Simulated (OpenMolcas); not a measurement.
# H2 (SMILES [H][H]): a chain of runs, part 2 of 2

OpenMolcas 26.06.

## 5. The energy at SC-NEVPT2(2,2)/3-21G (run 4)

File step4.inp:

```
* H2 NEVPT2

&GATEWAY
 BasLib = $CurrDir
 Coord
 2
 angstrom
 H        0.319300      -0.099200       0.165500
 H       -0.319300       0.099200      -0.165500
 Basis = 3-21G
 Group = NoSym

&SEWARD

&RASSCF
 FileOrb = $CurrDir/step2.RasOrb
 Spin = 1
 Nactel = 2 0 0
 Inactive = 0
 Ras2 = 2
 OrbListing = Nothing

&CASPT2
 SC-NEVPT2
 Frozen = 0
```

The basis set 3-21G is read from a file made from the Basis Set Exchange's data (not shown).

On the command line:

```
$ export MOLCAS_MEM=1860
$ pymolcas step4.inp > step4.log
```

Log:

```text
--- Start Module: gateway ---

                                              &GATEWAY

                       available to each process: 1.9 GB of memory, 1 thread

 Basis Set     1 Label: H.3-21G
 Basis set is read from library:.
 basistype.tbl is not found

++    Symmetry information:
      ---------------------

                    Character Table for C1

                             E
                    a        1  x, y, xy, Rz, z, xz, Ry, yz, Rx, I
--

++    Basis set information:
      ----------------------

      Basis set label: H.3-21G.........

      Electronic valence basis set:
      ------------------
      Associated Effective Charge   1.000000 au
      Associated Actual Charge      1.000000 au
      Nuclear Model: Point charge

      Shell  nPrim  nBasis  Cartesian Spherical Contaminant
         s       3       2        X
--

++    Molecular structure info:
      -------------------------

                    ************************************************
                    **** Cartesian Coordinates / bohr, angstrom ****
                    ************************************************

     Center  Label                x              y              z                     x              y              z
        1      H1               0.603390      -0.187461       0.312750              0.319300      -0.099200       0.165500
        2      H2              -0.603390       0.187461      -0.312750             -0.319300       0.099200      -0.165500
--

            Nuclear Potential Energy              0.70921424 au

--- Stop Module: gateway /rc=_RC_ALL_IS_WELL_ ---

--- Start Module: seward ---

                                              &SEWARD

                       available to each process: 1.9 GB of memory, 1 thread

               SEWARD will generate:
                  Multipole Moment integrals up to order  2
                  Kinetic Energy integrals
                  Nuclear Attraction integrals (point charge)
                  One-Electron Hamiltonian integrals
                  Velocity integrals
                  Orbital angular momentum around (  0.0000   0.0000   0.0000 )
                  Velocity quadrupole around (  0.0000   0.0000   0.0000 )
                  Two-Electron Repulsion integrals

                   Integrals are discarded if absolute value <: 1.00E-14
                   Integral cutoff threshold is set to       <: 1.00E-16

            Nuclear Potential Energy              0.70921424 au

      Basis set specifications :
      Symmetry species         a
      Basis functions            4

--- Stop Module: seward /rc=_RC_ALL_IS_WELL_ ---

--- Start Module: rasscf ---

                                              &RASSCF

                       available to each process: 1.9 GB of memory, 1 thread

      Header of the ONEINT file:
      --------------------------

      OrdInt status: non-squared

      Cartesian coordinates in angstrom:
      -----------------------------------------------------
      No.  Label        X            Y            Z
      -----------------------------------------------------
       1   H1         0.31930000  -0.09920000   0.16550000
       2   H2        -0.31930000   0.09920000  -0.16550000
      -----------------------------------------------------
      Nuclear repulsion energy =    0.70921424

++    Wave function specifications:
      -----------------------------

      Number of closed shell electrons           0
      Number of electrons in active shells       2
      Max number of holes in RAS1 space          0
      Max nr of electrons in RAS3 space          0
      Number of inactive orbitals                0
      Number of active orbitals                  2
      Number of secondary orbitals               2
      Spin quantum number                      0.0
      State symmetry                             1
--

++    Orbital specifications:
      -----------------------

      Symmetry species                           1
                                                 a
      Frozen orbitals                            0
      Inactive orbitals                          0
      Active orbitals                            2
      RAS1 orbitals                              0
      RAS2 orbitals                              2
      RAS3 orbitals                              0
      Secondary orbitals                         2
      Deleted orbitals                           0
      Number of basis functions                  4
--

++    CI expansion specifications:
      ----------------------------

      Number of CSFs                             3
      Number of spin combinations                3
      Number of determinants                     4
      Number of root(s) required                 1
      Root chosen for geometry opt.              1
      CI root used                               1

      highest root included in the CI            1
      max. size of the explicit Hamiltonian      3
--

++    Optimization specifications:
      ----------------------------

      RASSCF algorithm: Conventional
      Maximum number of macro iterations       200
      Maximum number of SX iterations          100
      Threshold for RASSCF energy            1.000E-08
      Threshold for max MO rotation          1.000E-01
      Threshold for max BLB element          1.000E-04
      Level shift parameter                  5.000E-01
      Make Quasi-Newton update
--

      The MO-coefficients are taken from the file:
      step2.RasOrb
      Title: RASSCF average (pseudo-natural) orbitals

      Total molecular charge    0.00

      ************************************************************************************************************************
      *                                            Wave function control section                                             *
      ************************************************************************************************************************

                                         RASSCF iterations: Energy and convergence statistics
                                         ----------------------------------------------------

          iter iter root      energy       change     param      element    value   shift minimum  type update hh:mm:ss
 Nr of preliminary CI iterations:   1
        1   1    1    1    -1.14252421    0.00E+00   0.00E+00    1   3 1 -7.37E-09   0.00   0.00    SX    NO    0:00:00
        2   1    1    1    -1.14252421   -2.66E-15   0.00E+00    1   3 1 -7.37E-09   0.00   0.00    SX    NO    0:00:00
        3   1    1    1    -1.14252421    1.11E-15   0.00E+00    1   3 1 -7.37E-09   0.00   0.00    SX    NO    0:00:00
        4   1    1    1    -1.14252421   -1.33E-15   0.00E+00    1   3 1 -7.37E-09   0.00   0.00    SX    NO    0:00:00
      Convergence after  4 iterations
        5   1    1    1    -1.14252421    2.22E-15   0.00E+00    1   3 1 -7.37E-09   0.00   0.00    SX    NO    0:00:00

      ************************************************************************************************************************
                                                      Wave function printout:
                       occupation of active orbitals, and spin coupling of open shells (u,d: Spin up or down)
      ************************************************************************************************************************

      Note: transformation to natural orbitals
      has been made, which may change the order of the CSFs.

      printout of CI-coefficients larger than  0.05 for root  1
      energy=      -1.142524
      conf/sym  11     Coeff  Weight
             1  20   0.99368 0.98740
             3  02  -0.11225 0.01260

      Natural orbitals and occupation numbers for root  1
      sym 1:   1.974800   0.025200

      ************************************************************************************************************************
      *                                                    Final results                                                     *
      ************************************************************************************************************************

++    Final optimization conditions:
      ------------------------------

      Average CI energy                              -1.14252421
      RASSCF energy for state  1                     -1.14252421
      Super-CI energy                                 0.00000000
      RASSCF energy change                            0.00000000
      Max change in MO coefficients               0.000E+00
      Max non-diagonal density matrix element     0.000E+00
      Maximum BLB matrix element                 -7.372E-09
      (orbital pair   1,   3 in symmetry   1)
      Norm of electronic gradient            7.801E-09
--

      Final state energy(ies):
      ------------------------

::    RASSCF root number  1 Total energy:     -1.14252421
      Von Neumann Entropy (Root   1) =  0.09757

      Mulliken population analysis for root number:  1
      -----------------------------------------------

++    Molecular charges:
      ------------------

      Mulliken charges per centre
      ---------------------------

                H1      H2
      Total    1.0000  1.0000

      N-E     -0.0000 -0.0000

      Total electronic charge=    2.000000

      Total            charge=   -0.000000
--

      Expectation values of various properties for root number:  1
      -----------------------------------------------------------

++    Molecular properties:
      ---------------------

      Charge (e):
                      =   -0.0000
      Dipole Moment (debye):
      Origin of the operator (angstrom)=    0.0000    0.0000    0.0000
                   X=  2.6455E-15               Y= -8.2893E-16               Z=  1.2522E-15           Total=  3.0420E-15
      Quadrupole Moment (debye*angstrom):
      Origin of the operator (angstrom)=    0.0000    0.0000    0.0000
                  XX= -1.6779E+00              XY= -9.1062E-02              XZ=  1.5192E-01              YY= -1.9427E+00
                  YZ= -4.7199E-02              ZZ= -1.8922E+00
      In traceless form (debye*angstrom)
                  XX=  2.3959E-01              XY= -1.3659E-01              XZ=  2.2788E-01              YY= -1.5763E-01
                  YZ= -7.0799E-02              ZZ= -8.1953E-02
--

      Average orbitals are written to the RASORB file
      Natural orbitals for root   1 are written to the RASORB.1 file
      Spin density orbitals for root   1 are written to the SPDORB.1 file

--- Stop Module: rasscf /rc=_RC_ALL_IS_WELL_ ---

--- Start Module: caspt2 ---

                                              &CASPT2

                       available to each process: 1.9 GB of memory, 1 thread

 ###############################################################################
 ###    WARNING: User changed nr of frozen orbitals.                         ###
 ###############################################################################

++    Wave function specifications:
      -----------------------------

      Number of closed shell electrons           0
      Number of electrons in active shells       2
      Max number of holes in RAS1 space          0
      Max number of electrons in RAS3 space      0
      Number of inactive orbitals                0
      Number of active orbitals                  2
      Number of secondary orbitals               2
      Spin quantum number                      0.0
      State symmetry                             1
      Number of CSFs                             3
      Number of CASSCF root(s) available         1
      NEVPT2 state passed to geometry opt.       1
      A file JOBMIX will be created
      This is a CASSCF or RASSCF reference function
--

++    Orbital specifications:
      -----------------------

      Symmetry species                           1
                                                 a
      Frozen orbitals                            0
      Inactive orbitals                          0
      Active orbitals                            2
      Secondary orbitals                         2
      Deleted orbitals                           0
      Number of basis functions                  4
--

++    NEVPT2 specifications:
      ----------------------

      Type of calculation                        SS-NEVPT2
      Internal contraction for energies          partially and strongly contracted
                                                 (PC-NEVPT2 and SC-NEVPT2)
      Denominator threshold for SC-NEVPT2        1.00E-09
      Fock operator                              state-specific
      0th-order Hamiltonian                      DYALL
      IPEA shift                                 0.00
      Real shift                                 0.00
      Imaginary shift                            0.00
      The input orbitals will be transformed to quasi-canonical
--

--------------------------------------------------------------------------------
 Estimated memory requirements:
  POLY3 :                   250070
  RHS:                      250100
  SIGMA :                   250064
  PRPCTL:                        0
 Available workspace:    232491598

++ NEVPT2 computation for group   1

********************************************************************************
 Multi-State initialization phase begins for group   1
--------------------------------------------------------------------------------
********************************************************************************
 Compute H0 matrices for state    1
--------------------------------------------------------------------------------
--------------------------------------------------------------------------------
 H0 matrices have been computed.

********************************************************************************
  NEVPT2 EQUATION SOLUTION
--------------------------------------------------------------------------------

  Total nr of NEVPT2 parameters:
   Before reduction:          26
   After  reduction:           7

 Variance of |WF0>:       0.0121562053
-----------------------------------------------------------------------------------------------------------------------------

  FINAL PC-NEVPT2 RESULT:

      Reference energy:          -1.1425242052
      E2 (Non-variational):      -0.0032455085
      E2 (Variational):          -0.0032455085
      Total energy:              -1.1457697137
      Residual norm:              0.0000000000
      Reference weight:           0.99913

      Contributions to the PC-NEVPT2 correlation energy
      Active & Virtual Only:         -0.0032455085
      One Inactive Excited:           0.0000000000
      Two Inactive Excited:           0.0000000000

 ###############################################################################
 ###    Location: AixRd                                                      ###
 ###    File: RHS_06                                                         ###
 ###    Premature abort while reading buffer from disk                       ###
 ###    End of file reached                                                  ###
 ###############################################################################

--- Stop Module: caspt2 /rc=-6 ---

.########################.
.# Non-zero return code #.
.########################.

    Timing: Wall=1.58 User=1.11 System=0.39
```

Wall time 1.8 s (1 thread of Intel Xeon Platinum 8488C (Sapphire Rapids), shared host); peak memory 0.37 GiB.

The job broke off with an error.

## 6. The energy at MRCI(2,2)/3-21G (run 5)

File step5.input:

```
&gateway
  baslib = $CurrDir
  coord
  2
  angstrom
  H        0.319300      -0.099200       0.165500
  H       -0.319300       0.099200      -0.165500
  basis = 3-21G
  group = NoSym

&seward

&rasscf
  fileorb = $CurrDir/step2.RasOrb
  spin = 1
  nactel = 2 0 0
  inactive = 0
  ras2 = 2
  orblisting = Nothing

&motra
  lumorb
  frozen = 0

&guga
  electrons = 2
  spin = 1
  inactive = 0
  active = 2
  ciall = 1

&mrci
  sdci
```

The basis set 3-21G is read from a file made from the Basis Set Exchange's data (not shown).

On the command line:

```
$ export MOLCAS_MEM=1860
$ pymolcas step5.input > step5.log
```

Log, shortened:

```text
--- Start Module: gateway ---
[...]
--- Stop Module: gateway /rc=_RC_ALL_IS_WELL_ ---
[...]
      Basis functions            4
[...]
      Number of active orbitals                  2
[...]
      Spin quantum number                      0.0
[...]
      Active orbitals                            2
[...]
      Number of CSFs                             3
[...]
      Number of root(s) required                 1
[...]
      Convergence after  4 iterations
[...]
      printout of CI-coefficients larger than  0.05 for root  1
      energy=      -1.142524
      conf/sym  11     Coeff  Weight
             1  20   0.99368 0.98740
             3  02  -0.11225 0.01260
      Natural orbitals and occupation numbers for root  1
      sym 1:   1.974800   0.025200
      ************************************************************************************************************************
      *                                                    Final results                                                     *
[...]
::    RASSCF root number  1 Total energy:     -1.14252421
[...]
      Dipole Moment (debye):
      Origin of the operator (angstrom)=    0.0000    0.0000    0.0000
                   X=  2.6455E-15               Y= -8.2893E-16               Z=  1.2522E-15           Total=  3.0420E-15
      Quadrupole Moment (debye*angstrom):
[...]
      *** WARNING: Default frozen orbitals is overwritten by user input.
      *** Default values:   0
[...]
--- Start Module: guga ---
[...]
--- Stop Module: guga /rc=_RC_ALL_IS_WELL_ ---
--- Start Module: mrci ---
[...]
       (But an ACPF correction will be computed)
       USE THE DEFAULT ACPF G-VALUE GFAC=   1.0000000000000000
[...]
                      CI ENERGY:    -1.14786857
[...]
                ACPF CORRECTION:    -0.00000000
[...]
      Total electronic charge=    2.000000
      Total            charge=   -0.000000
[...]
     ACPF CORRECTION:     -0.00000000
[...]
  CI State   1     Total energy:     -1.14786857     QDav:     -0.00001274     QACPF:     -0.00000000
[...]
--- Stop Module: mrci /rc=_RC_ALL_IS_WELL_ ---
[...]
```

It took 2 s on 1 thread of Intel Xeon Platinum 8488C (Sapphire Rapids), shared host; peak memory 0.37 GiB.

## 7. Summary of results

What follows sums up all 2 parts.

| quantity | value |
| --- | --- |
| run 1, HF/3-21G: total energy | -1.12287 Eh |
| run 1, HF/3-21G: dipole moment | 0.00 D |
| run 1, HF/3-21G: HOMO energy | -16.08 eV |
| run 1, HF/3-21G: LUMO energy | 7.14 eV |
| run 1, HF/3-21G: HOMO–LUMO gap | 23.21 eV |
| run 2, CASSCF(2,2)/3-21G: total energy | -1.14252 Eh |
| run 2, CASSCF(2,2)/3-21G: dipole moment (CASSCF density) | 0.00 D |
| run 3, CASPT2(2,2)/3-21G: total energy | -1.14640 Eh |
| run 3, CASPT2(2,2)/3-21G: dipole moment (CASSCF density) | 0.00 D |
| run 5, MRCI(2,2)/3-21G: total energy | -1.14787 Eh |
| run 5, MRCI(2,2)/3-21G: dipole moment (CASSCF density) | 0.00 D |
| run 4, SC-NEVPT2(2,2)/3-21G | no result (crashed) |

1 of the 5 runs did not end normally.
